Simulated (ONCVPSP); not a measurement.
# Co: generating and testing an ONCV potential

Aim: build the potential from the settings below, then test how well it stands in for the atom: other configurations, scattering, ghost states and the plane-wave cutoff that it needs.

Program: ONCVPSP 4.0.1.1 (patched build). Reference atom: LDA (Perdew-Wang 92), scalar-relativistic, spherical and spin-unpolarised. All values are calculated.

### Step 1. Settings

The settings as typed:

```
element                 : cobalt (Co, Z = 27)
type                    : optimised norm-conserving Vanderbilt (ONCV)
frozen core             : [Ne]
valence charge          : 17
reference configuration : 3s2 3p6 3d7 4s2
partial waves           : 3s+4s: rc 1.40 bohr, ncon 4, nbas 8, qcut 10.9 1/bohr, 2 projectors; 3p: rc 1.00 bohr, ncon 4, nbas 9, qcut 12.1 1/bohr, 1 projector; 3d: rc 1.10 bohr, ncon 3, nbas 7, qcut 16.2 1/bohr, 2 projectors, debl 1.5 Ha
local potential         : polynomial inside 1.00 bohr (lpopt 5, dvloc0 0 Ha)
core correction         : not asked for
```

The outer shells as boxes (Hund's rule for the drawing; the calculation is spin-unpolarised):

```
[Ne] core
3s [↑↓]
3p [↑↓][↑↓][↑↓]
3d [↑↓][↑↓][↑ ][↑ ][↑ ]
4s [↑↓]
```

The nodes and maxima of the atom's own shells, from an earlier all-electron run, set the scale for the radii.

All-electron outer shells of the reference configuration (LDA (PZ), scalar-relativistic, ld1.x):

```csv
shell,level (eV),outermost node (bohr),outermost maximum (bohr)
2p,-769.46,–,0.17
3s,-101.87,0.31,0.67
3p,-65.51,0.28,0.68
3d,-8.46,–,0.66
4s,-5.68,0.96,2.29
4p,-1.39,1.05,3.21
```

### Step 2. Generation

Co.dat

```
# ATOM AND REFERENCE CONFIGURATION
# atsym  z   nc   nv     iexc    psfile
  Co 27.00    3    4  -001012      upf
#
#   n    l    f
    1    0    2.00
    2    0    2.00
    2    1    6.00
    3    0    2.00
    3    1    6.00
    3    2    7.00
    4    0    2.00
#
# PSEUDOPOTENTIAL AND OPTIMIZATION
# lmax
    2
#
#   l,   rc,      ep,       ncon, nbas, qcut
    0    1.40    0.00    4    8   10.90
    1    1.00    0.00    4    9   12.10
    2    1.10    0.00    3    7   16.20
#
# LOCAL POTENTIAL
# lloc, lpopt,  rc(5),   dvloc0
    4    5    1.00    0.00
#
# VANDERBILT-KLEINMAN-BYLANDER PROJECTORs
# l, nproj, debl
    0    2    3.80
    1    1    0.40
    2    2    1.50
#
# MODEL CORE CHARGE
# icmod, fcfact, rcfact
    0    0.00    0.00
#
# LOG DERIVATIVE ANALYSIS
# epsh1, epsh2, depsh
   -5.00    5.00    0.04
#
# OUTPUT GRID
# rlmax, drl
    6.00    0.01
#
# TEST CONFIGURATIONS
# ncnf
    4
# nvcnf
#   n    l    f
    4
    3    0    2.00
    3    1    6.00
    3    2    7.00
    4    0    1.00
#
    4
    3    0    2.00
    3    1    6.00
    3    2    7.00
    4    0    0.00
#
    4
    3    0    2.00
    3    1    6.00
    3    2    6.00
    4    0    0.00
#
    4
    3    0    2.00
    3    1    6.00
    3    2    8.00
    4    0    0.00
#
```

Started as:

```bash
$ oncvpsp.x < Co.dat > Co.out
```

What the program wrote to Co.out (without the consistency checks and plot data):

```text
ONCVPSP  (Optimized Norm-Conservinng Vanderbilt PSeudopotential)
scalar-relativistic version 4.0.1.1, modified

#   n    l    f        energy (Ha)
    1    0    2.00    -2.7843962E+02
    2    0    2.00    -3.2967196E+01
    2    1    6.00    -2.8276502E+01
    3    0    2.00    -3.7437557E+00
    3    1    6.00    -2.4076513E+00
    3    2    7.00    -3.1094340E-01
    4    0    2.00    -2.0850416E-01

Reference configufation results
  iterations    30
  all-electron total energy (Ha)   -1.39077762D+03

Begin loop to  construct optimized pseudo wave functions
and semi-local pseudopoentials for all angular momenta

Calculating optimized projector #   1

 for l=   0

    Fraction of norm inside rc  0.966446
    Optimizing pswf for qcut=  10.91 a_B^-1,  ecut=  59.50 Ha
    Residual kinetic energy error=  1.78D-08 Ha

    Energy error per electron        Cutoff
         Ha          eV             Ha
         0.01000     0.27211       21.32
         0.00100     0.02721       31.92
         0.00010     0.00272       39.79
         0.00001     0.00027       46.00

Calculating optimized projector #   2

 for l=   0

    Fraction of norm inside rc  0.053675
    Optimizing pswf for qcut=  10.91 a_B^-1,  ecut=  59.50 Ha
    Residual kinetic energy error=  1.59D-08 Ha

    Energy error per electron        Cutoff
         Ha          eV             Ha
         0.01000     0.27211        8.07
         0.00100     0.02721       27.09
         0.00010     0.00272       37.30
         0.00001     0.00027       45.04

Calculating optimized projector #   1

 for l=   1

    Fraction of norm inside rc  0.749285
    Optimizing pswf for qcut=  12.12 a_B^-1,  ecut=  73.40 Ha
    Residual kinetic energy error=  2.80D-06 Ha

    Energy error per electron        Cutoff
         Ha          eV             Ha
         0.01000     0.27211       28.27
         0.00100     0.02721       35.68
         0.00010     0.00272       42.30
         0.00001     0.00027       64.70

   Wellstate for l =  2  n =  4
     eigenvalue =   1.1891
     asymptotic potential =   1.6891
     half-point radius =  2.6862

Calculating optimized projector #   1

 for l=   2

    Fraction of norm inside rc  0.627763
    Optimizing pswf for qcut=  16.21 a_B^-1,  ecut= 131.41 Ha
    Residual kinetic energy error=  1.44D-07 Ha

    Energy error per electron        Cutoff
         Ha          eV             Ha
         0.01000     0.27211       72.23
         0.00100     0.02721       88.19
         0.00010     0.00272      100.91
         0.00001     0.00027      111.61

Calculating optimized projector #   2

 for l=   2

    Fraction of norm inside rc  0.121599
    Optimizing pswf for qcut=  16.21 a_B^-1,  ecut= 131.41 Ha
    Residual kinetic energy error=  2.44D-08 Ha

    Energy error per electron        Cutoff
         Ha          eV             Ha
         0.01000     0.27211       66.75
         0.00100     0.02721       84.91
         0.00010     0.00272       98.79
         0.00001     0.00027      110.36

Construct Vanderbilt / Kleinmman-Bylander projectors

B matrix Hermiticity error, ll=   0
   1   2    3.5598E-04

  Orthonormal projector coefficients  1.1290E+01  1.8913E+00

B matrix Hermiticity error, ll=   2
   1   2    1.9854E-04

  Orthonormal projector coefficients -1.5035E+01 -3.3567E+00

Pseudoatom total energy -145.280118

Diagnostic tests using Vanderbilt-Kleinman-Bylander pseudopotentials
  1 or more projectors used as specified by nproj input data

   l    rcore       rmatch      e in        delta e   norm test  slope test

   0   1.4015675   1.4441222  -3.7437557   0.0000064   1.0002015   1.0001814
   0   1.4015675   1.4441222  -0.2085042   0.0000040   1.0000347   1.0000265

   1   1.0025986   1.0330397  -2.4076513  -0.0000377   0.9999906   1.0000252

   2   1.1033030   1.1368017  -0.3109434  -0.0000049   1.0001191   1.0001203
   2   1.1033030   1.1368017   1.1890566  -0.0000075   1.0002978   1.0002978

 Testing for bound ghosts
   n   l    E NL Schr. Eq   E Basis Diag.   E Cutoff

   1   0       -3.743749       -3.743749    134.66
   2   0       -0.208500       -0.109468    134.66

   2   1       -2.407689       -2.406947    301.13

   3   2       -0.310948       -0.296492    211.82

 Testing for highly-localized positive-energy ghosts
       l    <radius>/rc     E Basis Diag.   E Cutoff

Test configuration 0

   n   l     f        eae           eps        diff
   1   0  2.0000 -278.43961764
   2   0  2.0000  -32.96719592
   2   1  6.0000  -28.27650171
   3   0  2.0000   -3.74375572   -3.74374932    6.41D-06
   3   1  6.0000   -2.40765133   -2.40768908   -3.77D-05
   3   2  7.0000   -0.31094340   -0.31094826   -4.86D-06
   4   0  2.0000   -0.20850416   -0.20850014    4.01D-06

    Total energies and differences
      AE_ref= -1.39077762D+03  AE_tst= -1.39077762D+03  dif=  0.00D+00
      PS_ref= -1.45280118D+02  PS_tst= -1.45280118D+02  dif=  8.53D-14
      PSP excitation error= -8.53D-14

Test configuration 1

   n   l     f        eae           eps        diff
   1   0  2.0000 -278.76873356
   2   0  2.0000  -33.28926021
   2   1  6.0000  -28.59917884
   3   0  2.0000   -4.07085381   -4.07060018    2.54D-04
   3   1  6.0000   -2.73511712   -2.73503458    8.25D-05
   3   2  7.0000   -0.63530746   -0.63545296   -1.46D-04
   4   0  1.0000   -0.48042691   -0.48037268    5.42D-05

    Total energies and differences
      AE_ref= -1.39077762D+03  AE_tst= -1.39043626D+03  dif=  3.41D-01
      PS_ref= -1.45280118D+02  PS_tst= -1.44938753D+02  dif=  3.41D-01
      PSP excitation error= -8.34D-06

Test configuration 2

   n   l     f        eae           eps        diff
   1   0  2.0000 -279.15070235
   2   0  2.0000  -33.66025973
   2   1  6.0000  -28.97112778
   3   0  2.0000   -4.44798890   -4.44746417    5.25D-04
   3   1  6.0000   -3.11245936   -3.11222988    2.29D-04
   3   2  7.0000   -1.00676468   -1.00714428   -3.80D-04

    Total energies and differences
      AE_ref= -1.39077762D+03  AE_tst= -1.38980865D+03  dif=  9.69D-01
      PS_ref= -1.45280118D+02  PS_tst= -1.44311189D+02  dif=  9.69D-01
      PSP excitation error=  3.95D-05

Test configuration 3

   n   l     f        eae           eps        diff
   1   0  2.0000 -279.88273275
   2   0  2.0000  -34.41401654
   2   1  6.0000  -29.72276643
   3   0  2.0000   -5.15475253   -5.15641403   -1.66D-03
   3   1  6.0000   -3.81085402   -3.81104132   -1.87D-04
   3   2  6.0000   -1.67140736   -1.67083479    5.73D-04

    Total energies and differences
      AE_ref= -1.39077762D+03  AE_tst= -1.38847857D+03  dif=  2.30D+00
      PS_ref= -1.45280118D+02  PS_tst= -1.42980984D+02  dif=  2.30D+00
      PSP excitation error= -8.33D-05

Test configuration 4

   n   l     f        eae           eps        diff
   1   0  2.0000 -278.56366222
   2   0  2.0000  -33.06007900
   2   1  6.0000  -28.37244271
   3   0  2.0000   -3.86524403   -3.86351921    1.72D-03
   3   1  6.0000   -2.53500769   -2.53404897    9.59D-04
   3   2  8.0000   -0.46181364   -0.46194837   -1.35D-04

    Total energies and differences
      AE_ref= -1.39077762D+03  AE_tst= -1.39053175D+03  dif=  2.46D-01
      PS_ref= -1.45280118D+02  PS_tst= -1.45034616D+02  dif=  2.46D-01
      PSP excitation error=  3.64D-04
```

Run time: 4.1 s. Hardware: 1 thread of Neoverse-N1, shared host.

All-electron and pseudo partial waves u(r) = r·R(r), from the program's wave files:

| r (bohr) | 3s AE | 3s PS |
| --- | --- | --- |
| 0.070 | 0.0384 | 0.1730 |
| 0.140 | -0.5982 | 0.3443 |
| 0.210 | -0.6133 | 0.5116 |
| 0.280 | -0.2325 | 0.6709 |
| 0.350 | 0.2523 | 0.8170 |
| 0.420 | 0.6795 | 0.9437 |
| 0.490 | 0.9885 | 1.0447 |
| 0.560 | 1.1749 | 1.1151 |
| 0.630 | 1.2572 | 1.1518 |
| 0.700 | 1.2619 | 1.1545 |
| 0.770 | 1.2138 | 1.1258 |
| 0.840 | 1.1327 | 1.0704 |
| 0.910 | 1.0341 | 0.9950 |
| 0.980 | 0.9284 | 0.9067 |
| 1.050 | 0.8228 | 0.8123 |
| 1.120 | 0.7219 | 0.7176 |
| 1.190 | 0.6282 | 0.6268 |
| 1.260 | 0.5431 | 0.5428 |
| 1.330 | 0.4669 | 0.4668 |
| 1.400 | 0.3997 | 0.3996 |
| 1.470 | 0.3408 | 0.3407 |
| 1.540 | 0.2896 | 0.2896 |
| 1.610 | 0.2454 | 0.2454 |
| 1.680 | 0.2075 | 0.2075 |
| 1.750 | 0.1751 | 0.1751 |
| 1.820 | 0.1475 | 0.1474 |

### Step 3. Transferability, from the output's test configurations

Energies count from the reference configuration 3s2 3p6 3d7 4s2; the error is all-electron less pseudo.

```csv
valence configuration,charge,ΔE all-electron (eV),error AE − PS (meV)
3s2 3p6 3d7 4s1,+1,9.289,-0.2
3s2 3p6 3d7 4s0,+2,26.367,+1.1
3s2 3p6 3d6 4s0,+3,62.560,-2.3
3s2 3p6 3d8 4s0,+1,6.690,+9.9
```

### Step 4. Logarithmic derivatives

Taken from the files of the generation run. The phase is arctan(r·R′/R) of the radial function R, unwrapped, with energies in Ha. A pole is an energy at which the radial function vanishes at the test radius. The pseudo phase is shifted by a multiple of π to meet the all-electron one at the reference energy. Levels narrower than the energy grid can be missing from the poles. The last column is the largest difference on the grid between −0.5 and +0.5 Ha.

| channel | radius (bohr) | reference (Ha) | poles AE | poles PS | window around the reference with phases within 0.05 rad (Ha) | largest difference near zero (rad) |
| --- | --- | --- | --- | --- | --- | --- |
| s | 1.42 | -0.21 | -3.37 | -3.37 | the whole range | 0.000 |
| p | 1.01 | -2.41 | 0.36 | 0.19 | below 2.4 | 0.015 |
| d | 1.12 | -0.31 | 1.44 | 1.44 | the whole range | 0.000 |

Phases (rad) along the scan:

```
E (Ha)    p AE    p PS    s AE    s PS
 -4.96   0.400   0.369   0.999   0.999
 -4.48   0.077   0.046   0.576   0.576
 -4.00  -0.313  -0.334  -0.923  -0.923
 -3.52  -0.674  -0.683  -1.502  -1.502
 -3.04  -0.943  -0.946  -1.671  -1.671
 -2.56  -1.129  -1.129  -1.763  -1.763
 -2.08  -1.258  -1.258  -1.835  -1.835
 -1.60  -1.352  -1.354  -1.906  -1.906
 -1.12  -1.424  -1.428  -1.987  -1.987
 -0.64  -1.480  -1.487  -2.092  -2.092
 -0.16  -1.527  -1.538  -2.243  -2.243
  0.32  -1.568  -1.582  -2.481  -2.481
  0.80  -1.604  -1.624  -2.860  -2.860
  1.28  -1.637  -1.663  -3.360  -3.361
  1.76  -1.668  -1.703  -3.800  -3.800
  2.24  -1.699  -1.745  -4.084  -4.085
  2.72  -1.730  -1.791  -4.259  -4.260
  3.20  -1.763  -1.845  -4.373  -4.374
  3.68  -1.797  -1.909  -4.452  -4.453
  4.16  -1.836  -1.992  -4.509  -4.510
  4.64  -1.879  -2.103  -4.554  -4.555
```

### Step 5. Convergence and ghost test

From the same output: the cutoffs (Ha) at which the residual kinetic energy of the hardest occupied pseudo-wave falls to 1 and 0.1 mHa per electron are 88 Ha and 101 Ha.

The program's own ghost test: no bound ghost flagged; no localised positive-energy state flagged.

Cutoff (Ha) at which the first wave of each channel reaches a given error (Ha per electron):

```csv
error,s,p,d
1.0e-02,21.3,28.3,72.2
3.2e-03,27.3,32.3,80.5
1.0e-03,31.9,35.7,88.2
3.2e-04,36.2,38.7,94.8
1.0e-04,39.8,42.3,100.9
3.2e-05,43.0,56.1,106.5
1.0e-05,46.0,64.7,111.6
```

### Step 6. What came out

| quantity | value |
| --- | --- |
| cutoffs for 1 and 0.1 mHa per electron, occupied waves | 88 Ha and 101 Ha |
| bound ghosts | none found |
| GHOST(+) flags | none at low energy |
| largest test error (AE − PS) | +9.9 meV, for 3s2 3p6 3d8 4s0 |
| largest phase difference near zero energy, channels read | 0.015 rad |

What this shows: The worst unpolarised test, 3s2 3p6 3d8 4s0, is off by 9.9 meV on 6.7 eV; by total energies transferability rates as good. The potential is very hard: the looser tolerance needs 88 Ha. At the looser tolerance the 3d wave is the slowest; 3p needs 36 Ha. No bound ghost shows below the valence levels. Near zero energy the phases of the channels with partial waves agree within 0.015 rad. These are tests on the free atom; a crystal test is still owed.
